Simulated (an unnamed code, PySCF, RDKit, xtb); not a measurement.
# Solving C2H3InNa, step by step, part 2 of 2

Only the formula C2H3InNa is given (odd number of electrons). Aim: find the structure of lowest free energy at 600 K, then its properties.

xtb, the unnamed code and PySCF; isolated molecules.

## (10) The final energy

Each finalist gets a single point at CCSD(T)/def2-SVP + MP2/def2-TZVPP - MP2/def2-SVP.

c250ar, CCSD(T)/def2-SVP:

File input.yaml:

```yaml
basis:
  gaussian: {orbitals: def2-SVP}
crystal:
  periodic: [false, false, false]
  atoms:
    - {symbol: C, position_ang: [-1.148508, -0.263636, -1.249658]}
    - {symbol: C, position_ang: [0.045717, 0.201114, -0.784346]}
    - {symbol: In, position_ang: [-1.969605, -0.015890, -3.473467]}
    - {symbol: Na, position_ang: [-2.272581, 2.037108, -1.071450]}
    - {symbol: H, position_ang: [-1.607927, -1.054767, -0.612253]}
    - {symbol: H, position_ang: [0.541448, -0.168657, 0.136756]}
    - {symbol: H, position_ang: [0.629103, 0.972643, -1.332104]}
magnetization: {spin_polarized: true, initial_magnetization: 1}
correlation: {method: ccsd_t, frozen_orbitals: {In: 4, Na: 1, H: 0, C: 1}}
scf: {omitted_lower_state_checks: [cluster_reference]}
```

The run is started by

```console
$ dft run input.yaml --threads 2 --pin off --max-ram 4350MiB --events-out events.jsonl --progress --plain --runs-dir runs
```

The program printed, shortened:

```text
Warning: RAYON_NUM_THREADS=2 ignored (pool sized by the plan → 2); use --threads N
Functional definition: HF
  name "HF"
[...]
924 factors; integrals over basis functions are off by at most 9.2e-4 eV
[...]
mean field -11657.14448757 eV, -428.3921584220 hartree, gradient 2.2e-6 eV, S^2 0.875780; 10 other end points of the search recorded, 0 dependent functions left out
7 core orbitals not correlated: weight in the atoms' cores, before any rotation towards them, 1.000 or more for the frozen orbitals, at most 0.000 for the correlated occupied ones
reference -11657.14448757 eV, -428.3921584220 hartree; 17, 16 occupied and 60, 61 virtual orbitals, 924 factors
second order -9.20632904 eV of doubles, -0.00000000 eV of singles
cycle   1  -9.77268088 eV  change   -5.7e-1 eV  update   1.0e-1
[...]
cycle  15  -10.33125643 eV  change    1.7e-5 eV  update   3.0e-5
perturbative correction -0.42650667 eV, -0.0156738310 hartree
Total energy: -11667.90225067 eV, -428.7874989239 hartree
Checks for a lower state left out: cluster_reference
```

Wall time 27 s (2 threads of Arm Neoverse V1, shared host); peak memory 0.66 GiB.

## (11) c250ar at MP2/def2-TZVPP

File input.yaml:

```yaml
crystal:
  periodic: [false, false, false]
  atoms:
    - symbol: C
      position_ang: [-1.148508, -0.263636, -1.249658]
    - symbol: C
      position_ang: [0.045717, 0.201114, -0.784346]
    - symbol: In
      position_ang: [-1.969605, -0.015890, -3.473467]
    - symbol: Na
      position_ang: [-2.272581, 2.037108, -1.071450]
    - symbol: H
      position_ang: [-1.607927, -1.054767, -0.612253]
    - symbol: H
      position_ang: [0.541448, -0.168657, 0.136756]
    - symbol: H
      position_ang: [0.629103, 0.972643, -1.332104]
basis:
  gaussian:
    orbitals: def2-TZVPP
magnetization:
  spin_polarized: true
  initial_magnetization: 1
correlation:
  method: mp2
  frozen_orbitals: {In: 4, Na: 1, H: 0, C: 1}
```

The run is started by

```console
$ dft run input.yaml --threads 2 --pin off --max-ram 4350MiB --events-out events.jsonl --progress --plain --runs-dir runs
```

The program printed, shortened:

```text
Warning: RAYON_NUM_THREADS=2 ignored (pool sized by the plan → 2); use --threads N
Functional definition: HF
  name "HF"
[...]
1387 factors; integrals over basis functions are off by at most 6.0e-4 eV
[...]
mean field -11661.19344669 eV, -428.5409549250 hartree, gradient 2.9e-6 eV, S^2 0.869771; 10 other end points of the search recorded, 0 dependent functions left out
7 core orbitals not correlated: weight in the atoms' cores, before any rotation towards them, 1.000 or more for the frozen orbitals, at most 0.000 for the correlated occupied ones
reference -11661.19344669 eV, -428.5409549250 hartree; 17, 16 occupied and 162, 163 virtual orbitals, 1387 factors
second order -20.78775557 eV of doubles, -0.00000000 eV of singles
Total energy: -11681.98120226 eV, -429.3048908519 hartree
```

Run time: 27 s. Hardware: 2 threads of Arm Neoverse V1, shared host; peak memory 0.52 GiB.

## (12) The ranking

Energies in kcal/mol from c250ar; G adds the thermal terms to the CCSD(T)/def2-SVP + MP2/def2-TZVPP - MP2/def2-SVP energy. The columns left of the relaxed level are at the tight-binding geometries, except for labels with r, relaxed at the screening level.

```tsv
label	SMILES	spin	r2SCAN-D4/def2-SVP	PBE-D3(BJ)/def2-SVP	HF/def2-SVP	MP2/def2-SVP	CCSD(T)/def2-SVP + MP2/def2-TZVPP - MP2/def2-SVP	G	share at equilibrium	T1
c250ar	[CH2][CH]1[Na][In]1 ‡	doublet	0.0	0.0	0.0	0.0	0.0	0.0	100.0 %	0.023
```

‡ marks the bonded skeleton alone, with all bonds drawn single: no Lewis structure was assigned that passes a check against the bond lengths.

Lowest found: c250ar, `[CH2][CH]1[Na][In]1` ‡, a doublet of point group C1. Bond lengths: C1–C2 1.363 Å, C1–Na4 2.567 Å, In3–Na4 3.174 Å, C1–H5 1.115 Å, C2–H6 1.109 Å, C2–H7 1.112 Å. Angles: C2–C1–Na4 93.1°, C1–Na4–In3 47.6°, C1–C2–H6 124.1°, C1–C2–H7 121.9°, C2–C1–H5 114.1°, Na4–C1–H5 114.6°, H6–C2–H7 113.9°.

```xyz
7

C    -1.1485   -0.2636   -1.2497
C     0.0457    0.2011   -0.7843
In   -1.9696   -0.0159   -3.4735
Na   -2.2726    2.0371   -1.0715
H    -1.6079   -1.0548   -0.6123
H     0.5414   -0.1687    0.1368
H     0.6291    0.9726   -1.3321
```

‡ marks the bonded skeleton alone, with all bonds drawn single: no Lewis structure was assigned that passes a check against the bond lengths.

## (13) Density, orbitals and dipole (PBE0/def2-TZVPD)

File input.yaml:

```yaml
crystal:
  periodic: [false, false, false]
  atoms:
    - {symbol: C, position_ang: [-1.148508, -0.263636, -1.249658]}
    - {symbol: C, position_ang: [0.045717, 0.201114, -0.784346]}
    - {symbol: In, position_ang: [-1.969605, -0.015890, -3.473467]}
    - {symbol: Na, position_ang: [-2.272581, 2.037108, -1.071450]}
    - {symbol: H, position_ang: [-1.607927, -1.054767, -0.612253]}
    - {symbol: H, position_ang: [0.541448, -0.168657, 0.136756]}
    - {symbol: H, position_ang: [0.629103, 0.972643, -1.332104]}
basis:
  gaussian:
    orbitals: def2-TZVPD
magnetization:
  spin_polarized: true
  initial_magnetization: 1
hamiltonian:
  xc: {name: PBE0}
output: {forces: true, orbitals: {seedname: orbitals}}
```

The run is started by

```console
$ dft run input.yaml --threads 2 --pin off --max-ram 4350MiB --events-out events.jsonl --progress --plain --runs-dir runs
```

The program printed, shortened:

```text
Warning: RAYON_NUM_THREADS=2 ignored (pool sized by the plan → 2); use --threads N
Functional definition: PBE0
  name "PBE0"
[...]
1344 factors; their error is unknown
[...]
mean field -11707.26853990 eV, -430.2341833698 hartree, gradient 2.2e-5 eV, S^2 0.756474; 2 other end points of the search recorded, 0 dependent functions left out
[...]
reference -11707.26859070 eV, -430.2341852364 hartree; 24, 23 occupied and 168, 169 virtual orbitals, 1344 factors
Total energy: -11707.26859070 eV, -430.2341852364 hartree
Atom 0 at    -1.148508    -0.263636    -1.249658 Å, force     0.587653     0.004013     0.362570 eV/Å
Atom 1 at     0.045717     0.201114    -0.784346 Å, force    -0.353030    -0.105549    -0.103641 eV/Å
Atom 2 at    -1.969605    -0.015890    -3.473467 Å, force     0.064798     0.020120     0.249179 eV/Å
Atom 3 at    -2.272581     2.037108    -1.071450 Å, force     0.049465    -0.067357    -0.032049 eV/Å
Atom 4 at    -1.607927    -1.054767    -0.612253 Å, force     0.253741     0.374813    -0.265486 eV/Å
Atom 5 at     0.541448    -0.168657     0.136756 Å, force    -0.282249     0.193630    -0.478896 eV/Å
Atom 6 at     0.629103     0.972643    -1.332104 Å, force    -0.320376    -0.419670     0.268323 eV/Å
Dipole moment:    -0.044700     0.466682     0.685018 e Å
```

Run time: 15 s. Hardware: 2 threads of Arm Neoverse V1, shared host; peak memory 0.62 GiB.

## (14) Frequencies after a tight-binding relaxation (GFN2-xTB)

File start.xyz:

```xyz
7
c250ar
C     -1.148508    -0.263636    -1.249658
C      0.045717     0.201114    -0.784346
In    -1.969605    -0.015890    -3.473467
Na    -2.272581     2.037108    -1.071450
H     -1.607927    -1.054767    -0.612253
H      0.541448    -0.168657     0.136756
H      0.629103     0.972643    -1.332104
```

The run is started by

```console
$ xtb start.xyz --gfn 2 --ohess tight --uhf 1
```

The program printed, shortened:

```text
* xtb version 6.7.1
[...]
          :  # basis functions                  25          :
[...]
          :  # electrons                        15          :
[...]
          :  Hamiltonian                  GFN2-xTB          :
[...]
          :  net charge                          0          :
          :  unpaired electrons                  1          :
[...]
   *** convergence criteria satisfied after 16 iterations ***
[...]
   *** GEOMETRY OPTIMIZATION CONVERGED AFTER 15 ITERATIONS ***
[...]
   *** convergence criteria satisfied after 3 iterations ***
[...]
         ::                     SUMMARY                     ::
         :::::::::::::::::::::::::::::::::::::::::::::::::::::
         :: total energy              -7.162443892144 Eh    ::
         :: gradient norm              0.000204329990 Eh/a0 ::
         :: HOMO-LUMO gap              1.330133424387 eV    ::
         ::.................................................::
         :: SCC energy                -7.259051134123 Eh    ::
         :: -> isotropic ES            0.023975013085 Eh    ::
         :: -> anisotropic ES         -0.000683086360 Eh    ::
         :: -> anisotropic XC          0.005268533415 Eh    ::
         :: -> dispersion             -0.003933866366 Eh    ::
         :: repulsion energy           0.096607241978 Eh    ::
         :: add. restraining           0.000000000000 Eh    ::
         :: total charge              -0.000000000001 e     ::
         :::::::::::::::::::::::::::::::::::::::::::::::::::::
[...]
         8        1.0000           -0.2167052              -5.8968 (HOMO)
         9                         -0.1678237              -4.5667 (LUMO)
[...]
     #   Z          covCN         q      C6AA      α(0)
     1   6          3.141    -0.232    33.927     9.532
     2   6          2.870    -0.084    30.086     8.991
     3  49          1.584     0.123   383.669    44.247
     4  11          1.170     0.291    73.959    27.857
     5   1          0.922    -0.035     3.752     3.029
     6   1          0.925    -0.032     3.686     3.002
     7   1          0.924    -0.031     3.653     2.989
[...]
          | TOTAL ENERGY               -7.162443892143 Eh   |
          | TOTAL ENTHALPY             -7.116833393264 Eh   |
          | TOTAL FREE ENERGY          -7.157844356170 Eh   |
          | GRADIENT NORM               0.000204211149 Eh/α |
[...]
```

## (15) Electronic excitations (TD-B3LYP/def2-SVPD)

File run.py:

```python
# [CH2][C@@H]1[Na-][In+]1
from pyscf import gto, dft, tdscf

mol = gto.M(
    atom=[
    ('C', (-1.148508, -0.263636, -1.249658)),
    ('C', (0.045717, 0.201114, -0.784346)),
    ('In', (-1.969605, -0.015890, -3.473467)),
    ('Na', (-2.272581, 2.037108, -1.071450)),
    ('H', (-1.607927, -1.054767, -0.612253)),
    ('H', (0.541448, -0.168657, 0.136756)),
    ('H', (0.629103, 0.972643, -1.332104)),
],
    spin=1,
    charge=0,
    max_memory=3100,
    basis='def2-svpd',
    ecp={'In': 'def2-svp'},
    verbose=3,
)

myscf = dft.UKS(mol, xc='b3lyp')
myscf = myscf.density_fit(auxbasis='def2-universal-jkfit')
myscf.max_cycle = 100
myscf.grids.level = 2
myscf.kernel()
if not myscf.converged:
    myscf = myscf.newton().run(myscf.mo_coeff, myscf.mo_occ)

e_final = myscf.e_tot
print(f'total energy: {e_final:.8f} hartree')

td = myscf.TDA()
td.nstates = 5
td.kernel()
td.analyze()
roots = td.e * 27.211386
osc = td.oscillator_strength()
print('state   eV      nm      f')
for i, (w, f) in enumerate(zip(roots, osc), 1):
    print('%3d %9.4f %8.1f %9.5f' % (i, w, 1239.842 / w, f))
```

The run is started by

```console
$ OMP_NUM_THREADS=2 python run.py
```

The program printed:

```text
WARN: HOMO -0.576871602564519 >= LUMO -0.57687160256452

WARN: HOMO -0.0175870542484365 >= LUMO -0.0174209940267681

converged SCF energy = -430.377212961729  <S^2> = 0.75390081  2S+1 = 2.003897
total energy: -430.37721296 hartree
Excitation energies (eV)
[0.78636556 1.37899473 2.12006482 2.39089287 2.39954083]

** Excitation energies and oscillator strengths **
state   eV      nm      f
  1    0.7864   1576.7   0.00439
  2    1.3790    899.1   0.22978
  3    2.1201    584.8   0.08797
  4    2.3909    518.6   0.00078
  5    2.3995    516.7   0.00318
```

The roots found:

```tsv
excited state	energy (eV)	strength
1	0.786	0.0044
2	1.379	0.2298
3	2.120	0.0880
4	2.391	0.0008
5	2.400	0.0032
```

## (16) The cation at the same geometry (PBE0/def2-TZVPD)

input.yaml, as its differences from that of step 13:

```diff
@@ -13,7 +13,7 @@
     orbitals: def2-TZVPD
+total_charge: 1
 magnetization:
-  spin_polarized: true
-  initial_magnetization: 1
+  spin_polarized: false
+  initial_magnetization: 0
 hamiltonian:
   xc: {name: PBE0}
-output: {forces: true, orbitals: {seedname: orbitals}}
```

The run is started by

```console
$ dft run input.yaml --threads 2 --pin off --max-ram 4350MiB --events-out events.jsonl --progress --plain --runs-dir runs
```

The program printed:

```text
Warning: RAYON_NUM_THREADS=2 ignored (pool sized by the plan → 2); use --threads N
Functional definition: PBE0
  name "PBE0"
  parameter a = 0.25
  parameter kappa = 0.804
  parameter beta = 0.06672455060314922
  exchange = (1 - a)*pbe_x(kappa = kappa, mu = beta*pi^2/3) + a*exact_x
  correlation = pbe_c(beta = beta)
1344 factors; their error is unknown
mean field evaluation 1: about -11638.8618 eV, gradient 1.3e2 eV
mean field evaluation 2: about -11057.2846 eV, gradient 2.9e2 eV
mean field evaluation 4: about -11700.9107 eV, gradient 2.2e1 eV
mean field evaluation 8: about -11702.1612 eV, gradient 3.6e-1 eV
mean field evaluation 16: about -11702.2238 eV, gradient 4.4e-4 eV
mean field -11702.22377794 eV, -430.0487917873 hartree, gradient 3.9e-5 eV, S^2 0.000000; 0 other end points of the search recorded, 0 dependent functions left out
reference -11702.22381784 eV, -430.0487932535 hartree; 23, 23 occupied and 169, 169 virtual orbitals, 1344 factors
Total energy: -11702.22381784 eV, -430.0487932535 hartree
```

Wall time 4.2 s (2 threads of Arm Neoverse V1, shared host).

Difference from the parent: 5.04 eV. Only this spin of the product was run; a higher spin can lie lower.

## (17) The anion at the same geometry (PBE0/def2-TZVPD)

input.yaml, as its differences from that of step 16:

```diff
@@ -13,7 +13,6 @@
     orbitals: def2-TZVPD
-total_charge: 1
-magnetization:
-  spin_polarized: false
-  initial_magnetization: 0
+total_charge: -1
 hamiltonian:
   xc: {name: PBE0}
+scf:
+  lower_state_search: off
```

The run is started by

```console
$ dft run input.yaml --threads 2 --pin off --max-ram 4350MiB --events-out events.jsonl --progress --plain --runs-dir runs
```

The program printed, shortened:

```text
Warning: RAYON_NUM_THREADS=2 ignored (pool sized by the plan → 2); use --threads N
Functional definition: PBE0
  name "PBE0"
[...]
1344 factors; their error is unknown
[...]
mean field -11707.78802832 eV, -430.2532742169 hartree, gradient 1.4e-6 eV, S^2 0.000000; 0 other end points of the search recorded, 0 dependent functions left out
reference -11707.78808282 eV, -430.2532762197 hartree; 24, 24 occupied and 168, 168 virtual orbitals, 1344 factors
Total energy: -11707.78808282 eV, -430.2532762197 hartree
Checks for a lower state left out: stability, starts, cluster_reference, orbital_swaps, neighbouring_geometries, increment
```

Wall time 3.3 s (2 threads of Arm Neoverse V1, shared host).

Parent less the species with the added electron: 0.52 eV.

## (18) The quartet at the same geometry (PBE0/def2-TZVPD)

File input.yaml:

```yaml
crystal:
  periodic: [false, false, false]
  atoms:
    - symbol: C
      position_ang: [-1.148508, -0.263636, -1.249658]
    - symbol: C
      position_ang: [0.045717, 0.201114, -0.784346]
    - symbol: In
      position_ang: [-1.969605, -0.015890, -3.473467]
    - symbol: Na
      position_ang: [-2.272581, 2.037108, -1.071450]
    - symbol: H
      position_ang: [-1.607927, -1.054767, -0.612253]
    - symbol: H
      position_ang: [0.541448, -0.168657, 0.136756]
    - symbol: H
      position_ang: [0.629103, 0.972643, -1.332104]
basis:
  gaussian: {orbitals: def2-TZVPD}
total_charge: 0
magnetization: {spin_polarized: true, initial_magnetization: 3}
hamiltonian: {xc: pbe0}
```

The run is started by

```console
$ dft run input.yaml --threads 2 --pin off --max-ram 4350MiB --events-out events.jsonl --progress --plain --runs-dir runs
```

The program printed:

```text
Warning: RAYON_NUM_THREADS=2 ignored (pool sized by the plan → 2); use --threads N
Functional definition: PBE0
  name "PBE0"
  parameter a = 0.25
  parameter kappa = 0.804
  parameter beta = 0.06672455060314922
  exchange = (1 - a)*pbe_x(kappa = kappa, mu = beta*pi^2/3) + a*exact_x
  correlation = pbe_c(beta = beta)
1344 factors; their error is unknown
mean field evaluation 1: about -11686.9251 eV, gradient 5.4e1 eV
mean field evaluation 2: about -11487.1565 eV, gradient 1.4e2 eV
mean field evaluation 4: about -11702.5717 eV, gradient 1.7e1 eV
mean field evaluation 8: about -11705.0264 eV, gradient 6.2e-1 eV
mean field evaluation 16: about -11705.0986 eV, gradient 6.1e-3 eV
mean field evaluation 32: about -11703.7661 eV, gradient 6.4e0 eV
mean field -11705.09856218 eV, -430.1544381594 hartree, gradient 2.4e-5 eV, S^2 3.756906; 5 other end points of the search recorded, 0 dependent functions left out
reference -11705.09861826 eV, -430.1544402203 hartree; 25, 22 occupied and 167, 170 virtual orbitals, 1344 factors
Total energy: -11705.09861826 eV, -430.1544402203 hartree
```

Wall time 16 s (2 threads of Arm Neoverse V1, shared host); peak memory 0.62 GiB.

It lies 2.17 eV above the doublet.

## (19) Stability of the SCF solution (PBE0/def2-SVP)

File mol.xyz:

```xyz
7

C     -1.148508    -0.263636    -1.249658
C      0.045717     0.201114    -0.784346
In    -1.969605    -0.015890    -3.473467
Na    -2.272581     2.037108    -1.071450
H     -1.607927    -1.054767    -0.612253
H      0.541448    -0.168657     0.136756
H      0.629103     0.972643    -1.332104
```

File calc.py:

```python
# [CH2][C@@H]1[Na-][In+]1
from pyscf import gto, dft

molecule = gto.M(
    atom='mol.xyz',
    charge=0,
    ecp={'In': 'def2-svp'},
    spin=1,
    verbose=3,
    max_memory=3100,
    basis='def2-svp',
)

calc0 = dft.UKS(molecule)
calc0.xc = 'pbe0'
calc0 = calc0.density_fit(auxbasis='def2-universal-jkfit')
calc0.grids.level = 3
calc0.max_cycle = 100
calc0.kernel()
if not calc0.converged:
    calc0 = calc0.newton().run(calc0.mo_coeff, calc0.mo_occ)

e_tot = calc0.e_tot
print('E = %.10f Eh' % e_tot)
mo_i, mo_e, stable_i, stable_e = calc0.stability(internal=True, external=True, return_status=True)
print('stable: internal', stable_i, 'external', stable_e)
```

The run is started by

```console
$ OMP_NUM_THREADS=2 python calc.py
```

The program printed:

```text
WARN: HOMO -0.571109378202794 >= LUMO -0.571109378202794

converged SCF energy = -430.084953889478  <S^2> = 0.75613111  2S+1 = 2.0061217
E = -430.0849538895 Eh
<class 'pyscf.df.df_jk.DFUKS'> wavefunction is stable in the internal stability analysis
<class 'pyscf.df.df_jk.DFUKS'> wavefunction is stable in the real -> complex stability analysis
<class 'pyscf.df.df_jk.DFUKS'> wavefunction has an UHF/UKS -> GHF/GKS instability
stable: internal True external False
```

The stability test raises a flag; for an open shell a flag towards a general spinor solution can be the free rotation of the spin.

## (20) What came out

The summary covers parts 1 to 2.

| quantity | value |
| --- | --- |
| lowest structure found | [CH2][CH]1[Na][In]1 ‡, doublet, C1 |
| funnel | 116 starts, 45 minima at GFN2-xTB, 5 screening runs, 3 rescued, 4 relaxed, 1 ranked |
| harmonic wavenumbers, lowest and highest (PBE-D3(BJ)/def2-SVP) | 84 and 3045 cm⁻¹ |
| rotational constants, same geometry | 0.1622, 0.062, 0.04727 cm⁻¹ |
| dipole moment (PBE0/def2-TZVPD) | 3.99 D |
| HOMO energy (highest over α and β) (PBE0/def2-TZVPD) | -3.53 eV |
| LUMO energy (lowest over α and β) (PBE0/def2-TZVPD) | -1.56 eV |
| lowest excitation (TD-B3LYP/def2-SVPD) | 0.79 eV (f = 0.004) |
| strongest of the states computed, same level | 1.38 eV (f = 0.230) |
| vertical ionisation energy (to the singlet cation) | 5.04 eV |
| vertical electron affinity | 0.52 eV |
| vertical quartet less doublet | +2.17 eV |

What this shows: `[CH2][CH]1[Na][In]1` ‡ comes out lowest. Only this structure reached the final ranking, so no rival was compared at the last level. Spin-orbit coupling, which matters for elements this heavy, is left out. The stability test raises a flag; for an open shell a flag towards a general spinor solution can be the free rotation of the spin. Lowest found is not proven lowest: the search is finite, and each finalist counts with one conformer. Patterns outside the rules of the enumeration were met only by chance.

‡ marks the bonded skeleton alone, with all bonds drawn single: no Lewis structure was assigned that passes a check against the bond lengths.
